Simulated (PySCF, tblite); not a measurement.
# C4H12BPS: geometry, infrared bands and NMR shifts

Wanted: the infrared bands and NMR shifts of C4H12BPS (`[PH3+][BH2-]SCC1CC1`), by calculation.

The runs use tblite 0.8.0 and PySCF 2.14.0, with density-fitted response routines of our own; the level of theory stands in each step. All values are computed, except where a source is named. Atoms count from 0, in the outputs and in this text.

**1. Starting geometry**

19 atoms, charge 0, multiplicity 1; geometry from: force field or distance geometry start.

Bonds of the start (Å): P0–B1 1.89, B1–S2 1.89, S2–C3 1.83, C3–C4 1.50, C4–C5 1.52, C5–C6 1.51, C6–C4 1.53, P0–H7 1.40, P0–H8 1.41, P0–H9 1.38, B1–H10 1.18, B1–H11 1.20, C3–H12 1.11, C3–H13 1.12, C4–H14 1.12, C5–H15 1.12, C5–H16 1.08, C6–H17 1.09, C6–H18 1.11.

**2. Geometry optimisation with GFN2-xTB**

Job settings and geometry (Å):

```
{"job": {"kind": "relax", "xc": "GFN2-xTB", "basis": "xTB"}, "charge": 0, "multiplicity": 1}
P      3.565100     0.540000    -0.655800
B      2.411200    -0.907800    -0.280200
S      0.952900    -0.223800     0.706800
C     -0.638200    -0.574100    -0.121400
C     -1.764700    -0.020200     0.695200
C     -3.208600    -0.167700     0.245500
C     -2.486100     1.129000    -0.016300
H      3.722800     1.299800     0.511000
H      3.049800     1.388300    -1.663000
H      4.735200     0.007900    -1.154300
H      2.075100    -1.472500    -1.258200
H      2.982400    -1.616400     0.508100
H     -0.780100    -1.668200    -0.232600
H     -0.619000    -0.063100    -1.112900
H     -1.676900     0.020700     1.806900
H     -4.000300    -0.046100     1.030600
H     -3.386400    -0.906700    -0.524000
H     -2.734400     1.994000     0.602600
H     -2.209500     1.296400    -1.080100
```

Started as:

```console
> OMP_NUM_THREADS=1 python probes_run.py task.json out
```

One launch serves the whole session: the jobs run in the order shown.

Standard output:

```text
step      E/eV     max force
  0    -588.50337    1.716
  1    -588.70024    1.009
  2    -588.89875    0.990
  3    -589.00523    1.010
  4    -589.10558    0.633
  5    -589.15265    0.487
  6    -589.18353    0.392
  7    -589.20000    0.365
  8    -589.22081    0.290
  9    -589.24074    0.328
 10    -589.25927    0.305
 11    -589.27178    0.258
 12    -589.27990    0.198
 13    -589.28694    0.202
 14    -589.29442    0.235
 15    -589.30245    0.251
 16    -589.31075    0.226
 17    -589.31833    0.203
 18    -589.32448    0.196
 19    -589.32946    0.173
 20    -589.33429    0.135
 21    -589.33931    0.148
 22    -589.34420    0.201
 23    -589.34893    0.245
 24    -589.35373    0.226
 25    -589.35825    0.159
 26    -589.36197    0.125
 27    -589.36507    0.155
 28    -589.36806    0.177
 29    -589.37113    0.158
 30    -589.37381    0.106
 31    -589.37562    0.102
 32    -589.37683    0.090
 33    -589.37790    0.066
 34    -589.37874    0.072
 35    -589.37928    0.045
 36    -589.37968    0.045
 37    -589.38007    0.045
 38    -589.38050    0.048
 39    -589.38090    0.045
 40    -589.38121    0.036
 41    -589.38147    0.035
 42    -589.38174    0.039
 43    -589.38204    0.043
 44    -589.38235    0.040
 45    -589.38268    0.043
 46    -589.38305    0.048
 47    -589.38349    0.047
 48    -589.38401    0.052
 49    -589.38455    0.052
 50    -589.38515    0.059
 51    -589.38593    0.073
 52    -589.38707    0.087
 53    -589.38878    0.113
 54    -589.39116    0.118
 55    -589.39405    0.140
 56    -589.39717    0.160
 57    -589.40006    0.140
 58    -589.40236    0.099
 59    -589.40424    0.090
 60    -589.40605    0.132
 61    -589.40759    0.167
 62    -589.41005    0.170
 63    -589.41267    0.138
 64    -589.41814    0.211
 65    -589.42015    0.187
 66    -589.42280    0.137
 67    -589.42654    0.152
 68    -589.42904    0.129
 69    -589.43158    0.128
 70    -589.43841    0.204
 71    -589.44352    0.207
 72    -589.44837    0.120
 73    -589.44966    0.119
 74    -589.45163    0.103
 75    -589.45345    0.097
 76    -589.45778    0.106
 77    -589.46102    0.107
 78    -589.46362    0.116
 79    -589.46547    0.100
 80    -589.46759    0.108
 81    -589.47145    0.128
 82    -589.47630    0.167
 83    -589.48114    0.203
 84    -589.48507    0.154
 85    -589.48841    0.130
 86    -589.49056    0.094
 87    -589.49242    0.086
 88    -589.49406    0.074
 89    -589.49620    0.115
 90    -589.49777    0.117
 91    -589.49882    0.091
 92    -589.49948    0.057
 93    -589.50000    0.054
 94    -589.50049    0.057
 95    -589.50108    0.064
 96    -589.50180    0.066
 97    -589.50261    0.066
 98    -589.50339    0.077
 99    -589.50405    0.063
100    -589.50463    0.050
101    -589.50518    0.050
102    -589.50570    0.051
103    -589.50615    0.058
104    -589.50653    0.049
105    -589.50689    0.043
106    -589.50729    0.051
107    -589.50772    0.054
108    -589.50811    0.042
109    -589.50841    0.041
110    -589.50866    0.033
111    -589.50888    0.032
112    -589.50910    0.033
113    -589.50930    0.036
114    -589.50949    0.033
115    -589.50966    0.025
116    -589.50983    0.032
117    -589.51001    0.028
118    -589.51019    0.030
119    -589.51037    0.031
120    -589.51056    0.034
121    -589.51077    0.031
122    -589.51101    0.034
123    -589.51126    0.033
124    -589.51151    0.035
125    -589.51173    0.036
126    -589.51191    0.032
127    -589.51204    0.028
128    -589.51216    0.029
129    -589.51232    0.031
130    -589.51252    0.031
131    -589.51273    0.029
132    -589.51290    0.029
133    -589.51303    0.030
134    -589.51319    0.030
135    -589.51343    0.034
136    -589.51372    0.039
137    -589.51399    0.036
138    -589.51417    0.028
139    -589.51431    0.024
140    -589.51444    0.030
141    -589.51460    0.028
142    -589.51477    0.027
143    -589.51497    0.025
144    -589.51517    0.029
145    -589.51532    0.022
146    -589.51539    0.017
147    -589.51543    0.012
148    -589.51546    0.011
149    -589.51549    0.011
150    -589.51551    0.010
151    -589.51553    0.009
```

The steps of the relaxation: (not every step is listed)

| step | energy from step 0 (eV) | largest force (eV/Å) |
| --- | --- | --- |
| 0 | 0.0000 | 1.7163 |
| 1 | -0.1969 | 1.0090 |
| 2 | -0.3954 | 0.9901 |
| 3 | -0.5019 | 1.0104 |
| 4 | -0.6022 | 0.6326 |
| 5 | -0.6493 | 0.4867 |
| 6 | -0.6802 | 0.3918 |
| 7 | -0.6966 | 0.3652 |
| 8 | -0.7174 | 0.2902 |
| 21 | -0.8359 | 0.1483 |
| 34 | -0.8754 | 0.0716 |
| 47 | -0.8801 | 0.0471 |
| 60 | -0.9027 | 0.1318 |
| 73 | -0.9463 | 0.1191 |
| 86 | -0.9872 | 0.0944 |
| 99 | -1.0007 | 0.0634 |
| 112 | -1.0057 | 0.0331 |
| 125 | -1.0084 | 0.0359 |
| 138 | -1.0108 | 0.0284 |
| 146 | -1.0120 | 0.0168 |
| 147 | -1.0121 | 0.0118 |
| 148 | -1.0121 | 0.0106 |
| 149 | -1.0121 | 0.0114 |
| 150 | -1.0121 | 0.0101 |
| 151 | -1.0122 | 0.0091 |

Close pairs (by a distance rule), those that changed most:

| bond | before (Å) | after (Å) | change (Å) |
| --- | --- | --- | --- |
| C5–H15 | 1.122 | 1.079 | -0.043 |
| P0–B1 | 1.889 | 1.928 | +0.039 |
| P0–H8 | 1.414 | 1.378 | -0.036 |
| C4–H14 | 1.116 | 1.082 | -0.034 |
| C4–C6 | 1.532 | 1.498 | -0.034 |
| B1–S2 | 1.889 | 1.923 | +0.034 |
| P0–H9 | 1.379 | 1.410 | +0.032 |
| C6–H18 | 1.112 | 1.080 | -0.032 |

The end geometry stands in the next job.

**3. Vibrational analysis with GFN2-xTB**

Job settings and geometry (Å):

```
{"job": {"kind": "ir", "xc": "GFN2-xTB", "basis": "xTB"}, "charge": 0, "multiplicity": 1}
P      2.545810     0.462015    -0.861277
B      2.416637    -1.188732     0.127385
S      1.031843    -0.430718     1.224775
C     -0.428020    -0.877274     0.203857
C     -1.643151    -0.111365     0.640297
C     -2.718600     0.201210    -0.358092
C     -1.843731     1.296702     0.168883
H      2.903894     1.525856    -0.065396
H      1.353436     0.943720    -1.356476
H      3.329337     0.804527    -1.982671
H      2.037647    -2.082117    -0.544484
H      3.413133    -1.357645     0.736431
H     -0.577325    -1.952119     0.318105
H     -0.190030    -0.660835    -0.843391
H     -1.950560    -0.337921     1.652775
H     -3.747500     0.160788    -0.035759
H     -2.571977    -0.121821    -1.378206
H     -2.267325     2.013767     0.854406
H     -1.103321     1.721213    -0.493458
```

Standard output:

```text
mode    cm-1     km/mol
  1      37.5      1.94
  2      48.0      1.29
  3     130.6      0.72
  4     149.0      3.28
  5     166.1     39.23
  6     226.6      7.06
  7     293.7      2.02
  8     350.3      0.58
  9     396.8      0.84
 10     422.0      7.56
 11     432.1     12.14
 12     551.5      3.42
 13     637.8      0.46
 14     710.8      3.95
 15     755.6      0.74
 16     794.9      0.01
 17     834.1      0.58
 18     860.6      0.44
 19     874.5      6.39
 20     882.7      0.11
 21     912.3    186.80
 22     984.0      4.16
 23    1016.1      7.77
 24    1044.7     48.88
 25    1066.7      8.51
 26    1069.6     19.64
 27    1072.1    142.11
 28    1098.0      1.03
 29    1103.9     11.33
 30    1110.7     10.74
 31    1152.8      0.09
 32    1159.7     39.25
 33    1201.2      1.48
 34    1232.7     14.34
 35    1255.9      2.61
 36    1386.1      1.04
 37    1441.7      0.15
 38    1451.2      0.39
 39    1494.2      1.30
 40    2141.4    619.63
 41    2404.3     86.55
 42    2437.4     82.21
 43    2536.1     78.94
 44    2560.1     83.36
 45    2900.3     32.86
 46    2965.0     17.30
 47    3063.0     10.18
 48    3077.4     24.69
 49    3085.9     24.36
 50    3096.6     19.91
 51    3110.7     60.91
```

Which atoms move in the most intense modes:

| cm⁻¹ | km/mol | atoms |
| --- | --- | --- |
| 912 | 186.8 | H11 43 %, H10 37 %, B1 11 % |
| 1072 | 142.1 | H7 35 %, H9 33 %, H8 12 % |
| 2141 | 619.6 | H9 97 % |
| 2404 | 86.5 | H8 91 % |
| 2437 | 82.2 | H7 90 % |
| 2536 | 78.9 | H10 71 %, H11 24 % |
| 2560 | 83.4 | H11 68 %, H10 21 %, B1 10 % |
| 3111 | 60.9 | H17 47 %, H15 26 % |

**4. Nuclear shieldings: PBE0/pcSseg-1**

Settings changed since step 3:

```diff
@@ -1,2 +1,2 @@
-{"job": {"kind": "ir", "xc": "GFN2-xTB", "basis": "xTB"}, "charge": 0, "multiplicity": 1}
+{"job": {"kind": "nmr", "xc": "PBE0", "basis": "pcSseg-1"}, "charge": 0, "multiplicity": 1}
 P      2.545810     0.462015    -0.861277
```

With the program's defaults for keys left out, this is: GIAO PBE0/pcSseg-1 NMR shielding, non-relativistic, gas phase.

Standard output:

```text
coarse grid: 16120 points
cycle   1  E = -923.3460012746  dE =  7.950e-01  |g| = 4.024e-01  |ddm| = 3.848e+00
cycle   2  E = -923.3431476273  dE =  2.854e-03  |g| = 4.296e-01  |ddm| = 1.324e+00
cycle   3  E = -923.4014985344  dE = -5.835e-02  |g| = 3.787e-02  |ddm| = 7.132e-01
cycle   4  E = -923.4017662237  dE = -2.677e-04  |g| = 1.702e-02  |ddm| = 6.362e-02
cycle   5  E = -923.4018373982  dE = -7.117e-05  |g| = 5.855e-03  |ddm| = 2.981e-02
cycle   6  E = -923.4018468350  dE = -9.437e-06  |g| = 9.534e-04  |ddm| = 9.226e-03
final grid: 144176 points
cycle   7  E = -923.4475920918  dE = -5.374e-05  |g| = 9.465e-03  |ddm| = 3.837e-02
cycle   8  E = -923.4475820959  dE =  9.996e-06  |g| = 1.137e-02  |ddm| = 2.008e-02
cycle   9  E = -923.4476157456  dE = -3.365e-05  |g| = 8.155e-04  |ddm| = 1.216e-02
cycle  10  E = -923.4476159216  dE = -1.760e-07  |g| = 2.498e-04  |ddm| = 1.492e-03
cycle  11  E = -923.4476159377  dE = -1.615e-08  |g| = 7.471e-05  |ddm| = 3.492e-04
cycle  12  E = -923.4476159391  dE = -1.334e-09  |g| = 2.058e-05  |ddm| = 1.070e-04
cycle  13  E = -923.4476159392  dE = -1.212e-10  |g| = 4.820e-06  |ddm| = 3.764e-05
converged SCF energy = -923.4476159392

GIAO shielding tensors (ppm)
atom      isotropic    diamagn.    paramagn.     s11        s22        s33       span
  0 P      507.087     966.645    -459.558    478.059    491.034    552.168     74.110
  1 B      135.969     194.471     -58.502    124.909    130.164    152.833     27.925
  2 S      626.090    1059.103    -433.013    489.777    555.550    832.942    343.165
  3 C      137.644     249.757    -112.113    103.328    144.226    165.377     62.049
  4 C      171.994     248.522     -76.528    137.169    162.232    216.581     79.413
  5 C      177.571     255.646     -78.075    149.290    173.982    209.440     60.150
  6 C      178.815     250.444     -71.630    146.402    175.160    214.882     68.480
  7 H       27.962      30.273      -2.311     23.280     25.899     34.709     11.430
  8 H       28.553      31.675      -3.121     23.276     28.644     33.740     10.464
  9 H       26.819      27.686      -0.867     20.988     22.075     37.395     16.406
 10 H       29.888      29.590       0.299     26.249     28.358     35.057      8.807
 11 H       29.328      30.476      -1.148     24.946     28.000     35.038     10.092
 12 H       27.992      31.132      -3.140     21.418     28.525     34.033     12.615
 13 H       31.244      33.464      -2.220     25.994     33.266     34.474      8.480
 14 H       30.755      31.292      -0.537     23.516     28.797     39.953     16.437
 15 H       31.092      29.895       1.197     25.003     26.378     41.894     16.891
 16 H       31.568      31.773      -0.205     25.410     29.830     39.464     14.055
 17 H       31.205      30.223       0.982     25.497     26.479     41.640     16.143
 18 H       31.909      31.836       0.074     26.369     29.865     39.494     13.124
```

It took 36 s on 1 thread of Arm Neoverse V1, shared host; peak memory 0.86 GiB.

Shifts follow as δ = σ(reference) − σ, with reference shieldings (ppm) from runs at the same level and on the same kind of geometry: 1H TMS 31.72, 13C TMS 186.9, 31P H3PO4 318.4, 11B BF3·OEt2 100.1, 33S CS2 504. The references are single molecules in the gas phase, so shifts against H2O, NH3, PH3, H3PO4 or CFCl3 are not on the usual liquid scales and can be off by tens of ppm. Atoms listed in one row are averaged.

| atoms | environment | σ (ppm) | δ (ppm) | δ scaled to CDCl3 |
| --- | --- | --- | --- | --- |
| C3 | sp3 CH2 bonded to S | 137.6 | 49.3 | 41.8 |
| C4 | three-membered-ring carbon | 172.0 | 14.9 | 12.7 |
| C5, C6 | three-membered-ring carbon | 178.2 | 8.7 | 6.6 |
| H7, H8, H9 | hydrogen on a phosphorus bonded to B | 27.78 | 3.94 | – |
| H10, H11 | hydrogen on a boron bonded to P, S | 29.61 | 2.11 | – |
| H12, H13 | hydrogen on an sp3 CH2 bonded to S | 29.62 | 2.10 | 2.08 |
| H14 | hydrogen on a three-membered-ring carbon | 30.76 | 0.96 | 1.01 |
| H15, H17 | hydrogen on a three-membered-ring carbon | 31.15 | 0.57 | 0.64 |
| H16, H18 | hydrogen on a three-membered-ring carbon | 31.74 | -0.02 | 0.08 |
| P0 | phosphorus bonded to B, 3 H | 507.1 | -188.7 | – |
| B1 | boron bonded to P, S, 2 H | 136.0 | -35.9 | – |
| S2 | sulfur bonded to C, B | 626 | -122 | – |

The scaled column applies a straight-line fit of computed shieldings to shifts measured in CDCl3, with any fitted terms for Cl, Br or S neighbours (root-mean-square error 0.16 ppm for H, 1.9 ppm for C).

The run also stored atomic charges by several schemes (e):

| atoms | Mulliken | IAO | Hirshfeld | ESP fit |
| --- | --- | --- | --- | --- |
| P0 | 0.07 | 0.57 | 0.27 | 0.21 |
| B1 | -0.29 | -0.51 | -0.09 | 0.12 |
| S2 | -0.20 | -0.06 | -0.07 | -0.29 |
| C3 | -0.27 | -0.31 | -0.07 | -0.46 |
| C4 | -0.26 | -0.13 | -0.04 | -0.11 |
| C5, C6 | -0.19 | -0.29 | -0.09 | -0.31 |

Mayer bond orders: P0–B1 0.74, B1–S2 0.81, S2–C3 0.99, C3–C4 1.02, C4–C5 0.95, C5–C6 0.98, C6–C4 0.95.

Ring of atoms C4, C5, C6: NICS(0) -43.6, NICS(1) -8.6, NICS(1)zz -22.7 ppm (means of both faces).

In rings of three or four atoms NICS is ruled by the nearby σ bonds, so it says little on aromaticity.

**5. Summary of results**

| quantity | value |
| --- | --- |
| strongest single infrared mode (GFN2-xTB) | 2141 cm⁻¹, 620 km/mol |
| zero-point energy (GFN2-xTB) | 93.2 kcal/mol |
| 13C shifts against TMS (PBE0/pcSseg-1, means over atoms taken as alike) | 49.3, 14.9, 8.7 ppm |
| 1H shifts against TMS (PBE0/pcSseg-1, means over atoms taken as alike) | 3.94, 2.11, 2.10, 0.96, 0.57, -0.02 ppm |
| 31P shifts against H3PO4 (PBE0/pcSseg-1) | -188.7 ppm |
| 11B shifts against BF3·OEt2 (PBE0/pcSseg-1) | -35.9 ppm |
| 33S shifts against CS2 (PBE0/pcSseg-1) | -122 ppm |

The optimisation took 151 steps and gained 1.012 eV; among the close pairs (by a distance rule), C5–H15 changed most, from 1.122 to 1.079 Å. All 51 modes are real, so the xTB geometry is a minimum. The strongest single mode, at 2141 cm⁻¹, moves mainly H9. GFN2-xTB is a fitted tight-binding method: band positions and strengths are rough. Its intensities can rank the bands wrongly. At PBE0/pcSseg-1: The largest span, 343 ppm, is at S2, where the paramagnetic term is -433 ppm.
